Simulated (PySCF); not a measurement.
# KLi (Lithium Potassium) at B3LYP/STO-3G

What is the vertical ionisation energy of KLi (Lithium Potassium) at B3LYP/STO-3G? The job is set up through a Python script.

The calculation is run with PySCF 2.14.0.

7 further runs of the same task are left out: 1 that didn't finish, 6 set aside as unsound or not needed.

### Step 1. The molecule

KLi: 2 atoms, total charge 0, spin state singlet. SMILES: `[Li][K]`. The bond length is the measured one.

Bond lengths: Li1–K2 3.270 Å.

### Step 2. A single-point energy at B3LYP/STO-3G

The input, input.py:

```python
from pyscf import gto, dft

mol = gto.M(
    atom='''
Li     0.000000     0.000000     0.000000
K      0.000000     0.000000     6.179404
''',
    verbose=3,
    spin=0,
    max_memory=1860,
    unit='bohr',
    basis='sto-3g',
)

mf = dft.RKS(mol)
mf.xc = 'b3lyp'
mf.grids.level = 5
mf.conv_tol = 1e-10
mf.kernel()
if not mf.converged:
    mf = mf.newton().run(mf.mo_coeff, mf.mo_occ)

e_final = mf.e_tot
print('E = %.10f Eh' % e_final)
```

Run with:

```sh
$ OMP_NUM_THREADS=1 python input.py
```

The program printed:

```text
converged SCF energy = -601.190402277396
E = -601.1904022774 Eh
```

It took 2.5 s on 1 thread of Intel Xeon Platinum 8488C (Sapphire Rapids), shared host; peak memory 0.17 GiB.

### Step 3. The doublet cation

The input, calc.py:

```python
from pyscf import gto, dft

mol = gto.Mole()
mol.atom = '''
Li   0.000000   0.000000   0.000000
K    0.000000   0.000000   3.270000
'''
mol.spin = 1
mol.max_memory = 1860
mol.charge = 1
mol.verbose = 4
mol.basis = 'sto-3g'
mol.build()

mf = dft.UKS(mol, xc='b3lyp')
mf.conv_tol = 1e-10
mf.grids.level = 5
mf.kernel()
if not mf.converged:
    mf = mf.newton().run(mf.mo_coeff, mf.mo_occ)

e_tot = mf.e_tot
print('E = %.10f Eh' % e_tot)
```

Run with:

```sh
$ OMP_NUM_THREADS=1 python calc.py
```

The program printed:

```text
PySCF version 2.14.0

[INPUT] num. atoms = 2
[INPUT] num. electrons = 21
[INPUT] charge = 1
[INPUT] spin (= nelec alpha-beta = 2S) = 1
[INPUT] symmetry False subgroup None
[INPUT] Mole.unit = angstrom
[INPUT] Symbol           X                Y                Z      unit          X                Y                Z       unit  Magmom
[INPUT]  1 Li     0.000000000000   0.000000000000   0.000000000000 AA    0.000000000000   0.000000000000   0.000000000000 Bohr   0.0
[INPUT]  2 K      0.000000000000   0.000000000000   3.270000000000 AA    0.000000000000   0.000000000000   6.179404427328 Bohr   0.0

nuclear repulsion = 9.22418991511926
number of shells = 10
number of NR pGTOs = 54
number of NR cGTOs = 18
basis = sto-3g
ecp = {}

[... 34 lines left out ...]
WARN: HOMO -0.14274579961141 >= LUMO -0.142745799611409
[... 30 lines left out ...]
converged SCF energy = -601.05513001853  <S^2> = 0.75001613  2S+1 = 2.0000161
E = -601.0551300185 Eh
```

Run time: 2.2 s. Hardware: 1 thread of Intel Xeon Platinum 8488C (Sapphire Rapids), shared host; peak memory 0.18 GiB.

### Step 4. What came out

At B3LYP/STO-3G:

```
                                          quantity          value
                         singlet KLi: total energy  -601.19040 Eh
                        singlet KLi: dipole moment         4.37 D
                          singlet KLi: HOMO energy       -1.66 eV
                          singlet KLi: LUMO energy        0.65 eV
                        singlet KLi: HOMO–LUMO gap        2.31 eV
                      doublet cation: total energy  -601.05513 Eh
doublet cation: HOMO energy (highest over α and β)       -7.80 eV
 doublet cation: LUMO energy (lowest over α and β)       -5.55 eV
                              doublet cation: ⟨S²⟩          0.750
vertical ionisation energy (to the doublet cation)       3.681 eV
```

**Reading.** The vertical ionisation energy comes to 3.68 eV (355 kJ/mol). −ε(HOMO) before ionisation, 1.66 eV, is 2.02 eV below this ionisation energy. In a minimal basis such a difference can be off by several eV, whatever the method.
